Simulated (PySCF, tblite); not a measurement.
# C₆H₉AsO: geometry, infrared bands and NMR shifts

Wanted: the infrared bands and NMR shifts of C₆H₉AsO (`O=C[C@@H]([AsH2])[C@H]1[C@@H]2C[C@@H]21`), by calculation.

Programs: tblite 0.8.0 and PySCF 2.14.0, with density-fitted response routines of our own. Each step states its level of theory. These are calculated values for one molecule in the gas phase, unless marked as measured. Atoms are numbered from 0 throughout.

## 1. The starting structure

17 atoms, charge 0, multiplicity 1; geometry from: force field or distance geometry start.

Bonds of the start (Å): O0–C1 1.21, C1–C2 1.50, C2–As3 2.00, C2–C4 1.53, C4–C5 1.51, C5–C6 1.52, C6–C7 1.50, C7–C4 1.53, C7–C5 1.53, C1–H8 1.10, C2–H9 1.10, As3–H10 1.57, As3–H11 1.56, C4–H12 1.12, C5–H13 1.11, C6–H14 1.12, C6–H15 1.11, C7–H16 1.11.

## 2. Geometry optimisation with GFN2-xTB

What the job is given:

```
{"job": {"kind": "relax", "xc": "GFN2-xTB", "basis": "xTB"}, "charge": 0, "multiplicity": 1}
O     -2.503400     0.316200     1.270000
C     -1.854500    -0.628800     0.879500
C     -0.864300    -0.493300    -0.239700
As    -1.812200     0.015200    -1.922000
C      0.173200     0.581300     0.098600
C      1.358700     0.114800     0.907700
C      2.659100     0.690400     0.372800
C      1.529000     0.429700    -0.583500
H     -1.962100    -1.597600     1.380400
H     -0.401900    -1.480900    -0.412800
H     -2.989900    -0.992500    -1.652000
H     -2.565100     1.206900    -1.249600
H     -0.142000     1.635500     0.280400
H      1.419400    -0.988000     1.049400
H      2.803200     1.769900     0.616300
H      3.496100    -0.035600     0.328700
H      1.649800    -0.531200    -1.134100
```

The run is started by

```bash
> OMP_NUM_THREADS=1 python probes_run.py task.json out
```

This one command runs all jobs of the session in turn.

What it wrote:

```text
step      E/eV     max force
  0    -645.27503    2.904
  1    -645.62125    1.546
  2    -645.81342    1.405
  3    -645.94946    1.452
  4    -646.04054    0.816
  5    -646.11591    0.823
  6    -646.19028    0.686
  7    -646.24707    0.665
  8    -646.29607    0.723
  9    -646.34193    0.701
 10    -646.38294    0.536
 11    -646.41375    0.323
 12    -646.43247    0.299
 13    -646.44357    0.215
 14    -646.45155    0.215
 15    -646.45915    0.210
 16    -646.46729    0.285
 17    -646.47595    0.349
 18    -646.48407    0.296
 19    -646.49162    0.225
 20    -646.49911    0.232
 21    -646.50768    0.250
 22    -646.51683    0.334
 23    -646.52571    0.296
 24    -646.53314    0.173
 25    -646.53861    0.145
 26    -646.54216    0.163
 27    -646.54484    0.137
 28    -646.54738    0.113
 29    -646.54961    0.106
 30    -646.55136    0.090
 31    -646.55290    0.106
 32    -646.55465    0.123
 33    -646.55689    0.132
 34    -646.55969    0.134
 35    -646.56268    0.115
 36    -646.56521    0.111
 37    -646.56721    0.140
 38    -646.56884    0.139
 39    -646.57064    0.108
 40    -646.57251    0.110
 41    -646.57435    0.119
 42    -646.57627    0.106
 43    -646.57834    0.108
 44    -646.58066    0.127
 45    -646.58377    0.189
 46    -646.58723    0.241
 47    -646.59242    0.233
 48    -646.59773    0.162
 49    -646.60323    0.219
 50    -646.60680    0.300
 51    -646.61009    0.208
 52    -646.61262    0.147
 53    -646.61430    0.126
 54    -646.61505    0.101
 55    -646.61589    0.059
 56    -646.61627    0.057
 57    -646.61665    0.094
 58    -646.61704    0.056
 59    -646.61739    0.036
 60    -646.61766    0.039
 61    -646.61786    0.030
 62    -646.61800    0.032
 63    -646.61812    0.029
 64    -646.61827    0.042
 65    -646.61846    0.056
 66    -646.61865    0.046
 67    -646.61878    0.032
 68    -646.61886    0.027
 69    -646.61894    0.033
 70    -646.61908    0.055
 71    -646.61933    0.072
 72    -646.61969    0.076
 73    -646.62008    0.055
 74    -646.62039    0.033
 75    -646.62059    0.030
 76    -646.62075    0.031
 77    -646.62094    0.036
 78    -646.62119    0.037
 79    -646.62152    0.045
 80    -646.62186    0.042
 81    -646.62213    0.041
 82    -646.62232    0.040
 83    -646.62250    0.038
 84    -646.62276    0.042
 85    -646.62314    0.048
 86    -646.62359    0.049
 87    -646.62401    0.038
 88    -646.62435    0.041
 89    -646.62466    0.046
 90    -646.62498    0.058
 91    -646.62533    0.065
 92    -646.62568    0.056
 93    -646.62607    0.038
 94    -646.62633    0.035
 95    -646.62652    0.026
 96    -646.62661    0.016
 97    -646.62664    0.011
 98    -646.62665    0.010
 99    -646.62667    0.009
```

Step by step: (not every step is listed)

| step | energy from step 0 (eV) | largest force (eV/Å) |
| --- | --- | --- |
| 0 | 0.0000 | 2.9039 |
| 1 | -0.3462 | 1.5456 |
| 2 | -0.5384 | 1.4047 |
| 3 | -0.6744 | 1.4515 |
| 4 | -0.7655 | 0.8158 |
| 5 | -0.8409 | 0.8228 |
| 6 | -0.9153 | 0.6863 |
| 7 | -0.9720 | 0.6653 |
| 8 | -1.0210 | 0.7228 |
| 16 | -1.1923 | 0.2849 |
| 24 | -1.2581 | 0.1731 |
| 32 | -1.2796 | 0.1228 |
| 40 | -1.2975 | 0.1098 |
| 48 | -1.3227 | 0.1621 |
| 56 | -1.3412 | 0.0575 |
| 64 | -1.3432 | 0.0424 |
| 72 | -1.3447 | 0.0759 |
| 80 | -1.3468 | 0.0419 |
| 88 | -1.3493 | 0.0414 |
| 94 | -1.3513 | 0.0355 |
| 95 | -1.3515 | 0.0261 |
| 96 | -1.3516 | 0.0158 |
| 97 | -1.3516 | 0.0114 |
| 98 | -1.3516 | 0.0105 |
| 99 | -1.3516 | 0.0095 |

Distances of close pairs at the start and the end, largest changes first:

| bond | before (Å) | after (Å) | change (Å) |
| --- | --- | --- | --- |
| As3–H10 | 1.573 | 1.504 | -0.069 |
| As3–H11 | 1.562 | 1.494 | -0.067 |
| C5–C7 | 1.534 | 1.487 | -0.047 |
| C5–H13 | 1.114 | 1.069 | -0.044 |
| C7–H16 | 1.114 | 1.072 | -0.042 |
| C6–H14 | 1.116 | 1.084 | -0.032 |
| C2–As3 | 1.997 | 2.025 | +0.028 |
| C6–H15 | 1.109 | 1.083 | -0.026 |

The end geometry stands in the next job.

## 3. Harmonic vibrations with GFN2-xTB

What the job is given:

```
{"job": {"kind": "ir", "xc": "GFN2-xTB", "basis": "xTB"}, "charge": 0, "multiplicity": 1}
O     -2.293065     0.531433     1.478288
C     -2.015383    -0.470623     0.872478
C     -0.854899    -0.644872    -0.024542
As    -1.609895    -0.198613    -1.849710
C      0.295974     0.290505     0.244201
C      1.584391    -0.260763     0.766572
C      2.456751     0.858961     0.295176
C      1.501911     0.198019    -0.645408
H     -2.689767    -1.356987     0.901703
H     -0.529501    -1.689249    -0.062058
H     -2.992007    -0.720962    -1.568527
H     -2.051828     1.172377    -1.451758
H     -0.028986     1.272083     0.586968
H      1.816597    -1.194549     1.232418
H      2.245499     1.868057     0.631143
H      3.512307     0.654227     0.169150
H      1.644901    -0.297012    -1.586004
```

What it wrote:

```text
mode    cm-1     km/mol
  1      52.5      0.05
  2      97.0      6.19
  3     104.0      0.55
  4     135.0      0.21
  5     164.2      4.22
  6     237.5      4.34
  7     282.6      3.70
  8     309.8      6.52
  9     461.4      4.74
 10     584.0     28.23
 11     638.3     17.77
 12     699.4      1.24
 13     719.1      5.95
 14     743.2     20.74
 15     838.9     30.05
 16     902.1      1.93
 17     904.0      7.20
 18     915.0     12.70
 19     940.1      1.22
 20     963.1      6.92
 21    1002.4    115.56
 22    1007.5     18.12
 23    1020.7     15.32
 24    1062.4      2.28
 25    1078.3     40.10
 26    1096.5      4.89
 27    1099.8      1.40
 28    1127.9      0.42
 29    1140.6     22.83
 30    1217.4     20.86
 31    1269.1     21.11
 32    1349.7      4.95
 33    1378.5     16.97
 34    1424.0      6.05
 35    1499.1      0.10
 36    1747.1    380.84
 37    1921.4    647.89
 38    1992.4    539.80
 39    2675.0    168.52
 40    2912.6     38.84
 41    2962.4     25.27
 42    3021.6     36.21
 43    3064.5     43.01
 44    3124.0     33.85
 45    3172.5     21.64
```

The strongest bands and the atoms that carry them (share of the mass-weighted mode):

| cm⁻¹ | km/mol | atoms |
| --- | --- | --- |
| 1002 | 115.6 | H11 47 %, H10 46 % |
| 1078 | 40.1 | H9 42 %, H12 11 % |
| 1747 | 380.8 | C1 60 %, O0 38 % |
| 1921 | 647.9 | H10 98 % |
| 1992 | 539.8 | H11 98 % |
| 2675 | 168.5 | H8 94 % |
| 2913 | 38.8 | H9 93 % |
| 3064 | 43.0 | H15 93 % |

## 4. Shielding tensors: PBE0/pcSseg-1

Same as in step 3 but for these lines:

```diff
@@ -1,2 +1,2 @@
-{"job": {"kind": "ir", "xc": "GFN2-xTB", "basis": "xTB"}, "charge": 0, "multiplicity": 1}
+{"job": {"kind": "nmr", "xc": "PBE0", "basis": "pcSseg-1"}, "charge": 0, "multiplicity": 1}
 O     -2.293065     0.531433     1.478288
```

Method: GIAO PBE0/pcSseg-1 NMR shielding, non-relativistic, gas phase.

What it wrote:

```text
coarse grid: 65840 points
cycle   1  E = -2544.0033289095  dE =  6.151e-01  |g| = 1.036e+00  |ddm| = 3.888e+00
cycle   2  E = -2543.5194505484  dE =  4.839e-01  |g| = 1.797e+00  |ddm| = 2.986e+00
cycle   3  E = -2544.1258891399  dE = -6.064e-01  |g| = 3.467e-01  |ddm| = 2.581e+00
cycle   4  E = -2544.1462618204  dE = -2.037e-02  |g| = 9.433e-02  |ddm| = 3.305e-01
cycle   5  E = -2544.1476103815  dE = -1.349e-03  |g| = 2.820e-02  |ddm| = 1.120e-01
cycle   6  E = -2544.1478171973  dE = -2.068e-04  |g| = 8.565e-03  |ddm| = 3.877e-02
cycle   7  E = -2544.1478334579  dE = -1.626e-05  |g| = 2.350e-03  |ddm| = 9.707e-03
cycle   8  E = -2544.1478347085  dE = -1.251e-06  |g| = 5.786e-04  |ddm| = 2.948e-03
final grid: 139880 points
cycle   9  E = -2544.1478406243  dE =  3.421e-08  |g| = 1.070e-03  |ddm| = 3.645e-03
cycle  10  E = -2544.1478399780  dE =  6.463e-07  |g| = 2.158e-03  |ddm| = 2.643e-03
cycle  11  E = -2544.1478408367  dE = -8.587e-07  |g| = 1.308e-04  |ddm| = 1.841e-03
cycle  12  E = -2544.1478408404  dE = -3.654e-09  |g| = 1.900e-05  |ddm| = 1.221e-04
cycle  13  E = -2544.1478408404  dE = -6.003e-11  |g| = 6.613e-06  |ddm| = 2.650e-05
converged SCF energy = -2544.1478408404

GIAO shielding tensors (ppm)
atom      isotropic    diamagn.    paramagn.     s11        s22        s33       span
  0 O     -266.935     401.327    -668.262   -790.997   -387.065    377.257   1168.254
  1 C       -8.463     245.332    -253.795   -117.055     -2.793     94.458    211.513
  2 C      137.616     249.581    -111.965    112.917    131.426    168.504     55.587
  3 As    1660.430    2875.601   -1215.171   1356.545   1726.806   1897.939    541.394
  4 C      149.135     247.685     -98.550    126.486    136.968    183.951     57.465
  5 C      178.633     251.817     -73.184    134.059    188.086    213.754     79.694
  6 C      159.906     256.184     -96.278    146.714    147.643    185.362     38.647
  7 C      182.250     250.158     -67.908    141.565    192.566    212.618     71.053
  8 H       21.913      27.728      -5.815     19.125     20.050     26.565      7.440
  9 H       29.717      32.874      -3.157     23.792     31.039     34.320     10.528
 10 H       28.274      29.345      -1.071     21.153     24.075     39.595     18.442
 11 H       29.032      29.756      -0.724     21.461     25.585     40.050     18.589
 12 H       30.077      32.039      -1.962     23.297     29.802     37.133     13.835
 13 H       29.968      32.513      -2.545     23.776     27.854     38.273     14.497
 14 H       31.296      31.335      -0.039     24.790     28.973     40.125     15.335
 15 H       30.525      29.881       0.644     24.520     25.795     41.259     16.739
 16 H       29.932      31.803      -1.872     23.081     29.393     37.320     14.240
```

Wall time 72 s (1 thread of Arm Neoverse N1, shared host); peak memory 0.93 GiB.

Shifts follow as δ = σ(reference) − σ, with reference shieldings (ppm) from runs at the same level and on the same kind of geometry: 1H TMS 31.72, 13C TMS 186.9, 17O H2O 336.1, 75As AsH3 1989. The references are single molecules in the gas phase, so shifts against H2O, NH3, PH3, H3PO4 or CFCl3 are not on the usual liquid scales and can be off by tens of ppm. Shifts against hydride references such as AlH4− lie on their own scale. Atoms listed in one row are averaged.

| atoms | environment | σ (ppm) | δ (ppm) |
| --- | --- | --- | --- |
| C1 | aldehyde carbonyl carbon | -8.5 | 195.4 |
| C2 | sp3 CH bonded to As, α to a carbonyl | 137.6 | 49.3 |
| C4 | three-membered-ring carbon | 149.1 | 37.8 |
| C6 | three-membered-ring carbon | 159.9 | 27.0 |
| C5 | three-membered-ring carbon | 178.6 | 8.3 |
| C7 | three-membered-ring carbon | 182.2 | 4.7 |
| H8 | hydrogen on an aldehyde carbonyl carbon | 21.91 | 9.80 |
| H10, H11 | hydrogen on an arsenic bonded to C | 28.65 | 3.06 |
| H9 | hydrogen on an sp3 CH bonded to As, α to a carbonyl | 29.72 | 2.00 |
| H16 | hydrogen on a three-membered-ring carbon | 29.93 | 1.79 |
| H13 | hydrogen on a three-membered-ring carbon | 29.97 | 1.75 |
| H12 | hydrogen on a three-membered-ring carbon | 30.08 | 1.64 |
| H15 | hydrogen on a three-membered-ring carbon | 30.52 | 1.19 |
| H14 | hydrogen on a three-membered-ring carbon | 31.30 | 0.42 |
| O0 | aldehyde oxygen | -266.9 | 603.0 |
| As3 | arsenic bonded to C, 2 H | 1660 | 328 |

Charges from the same density, by scheme (e):

| atoms | Mulliken | IAO | Hirshfeld | ESP fit |
| --- | --- | --- | --- | --- |
| O0 | -0.36 | -0.41 | -0.23 | -0.46 |
| C1 | 0.34 | 0.25 | 0.11 | 0.39 |
| C2 | -0.44 | -0.31 | -0.07 | -0.15 |
| As3 | 0.04 | 0.24 | 0.17 | -0.15 |
| C4 | -0.11 | -0.12 | -0.04 | -0.11 |
| C5 | -0.12 | -0.16 | -0.06 | -0.09 |
| C6 | -0.12 | -0.27 | -0.08 | -0.43 |
| C7 | -0.13 | -0.17 | -0.06 | -0.06 |

Mayer bond orders: O0–C1 2.00, C1–C2 0.96, C2–As3 0.93, C2–C4 0.93, C4–C5 0.95, C5–C6 0.99, C6–C7 0.99, C7–C4 0.94, C7–C5 0.80.

Ring of atoms C4, C5, C7: NICS(0) -47.7, NICS(1) -11.1, NICS(1)zz -20.7 ppm (means of both faces; NICS(1) differs between them: -14.3 and -8.0).

In rings of three or four atoms NICS is ruled by the nearby σ bonds, so it says little on aromaticity.

Ring of atoms C5, C6, C7: NICS(0) -46.9, NICS(1) -11.3, NICS(1)zz -22.2 ppm (means of both faces; NICS(1) differs between them: -14.4 and -8.2).

In rings of three or four atoms NICS is ruled by the nearby σ bonds, so it says little on aromaticity.

## 5. Outcome

| quantity | value |
| --- | --- |
| strongest single infrared mode (GFN2-xTB) | 1921 cm⁻¹, 648 km/mol |
| zero-point energy (GFN2-xTB) | 78.7 kcal/mol |
| 13C shifts against TMS (PBE0/pcSseg-1) | 195.4, 49.3, 37.8, 27.0, 8.3, 4.7 ppm |
| 1H shifts against TMS (PBE0/pcSseg-1, means over atoms taken as alike) | 9.80, 3.06, 2.00, 1.79, 1.75, 1.64, 1.19, 0.42 ppm |
| 17O shifts against H2O (PBE0/pcSseg-1) | 603.0 ppm |
| 75As shifts against AsH3 (PBE0/pcSseg-1) | 328 ppm |

Relaxing lowered the energy by 1.352 eV in 99 steps; the close pair that moved most is As3–H10, from 1.573 to 1.504 Å. All 45 modes are real, so the xTB geometry is a minimum. The strongest single mode, at 1921 cm⁻¹, moves mainly H10. Unscaled tight-binding wavenumbers are off by several per cent, some by more. Its intensities can rank the bands wrongly. The most deshielded carbon is C1 (aldehyde carbonyl carbon), at 195.4 ppm: low-lying n→π* states of the double bond to the heteroatom give a large paramagnetic term (-254 ppm). The most deshielded hydrogen is H8 (hydrogen on an aldehyde carbonyl carbon), at 9.80 ppm: the formyl region, downfield of aromatic protons. At PBE0/pcSseg-1: The largest span, 1168 ppm, is at O0, where the paramagnetic term is -668 ppm. Spin-orbit coupling is left out, which matters for shieldings and couplings at and beside the heavy atoms.
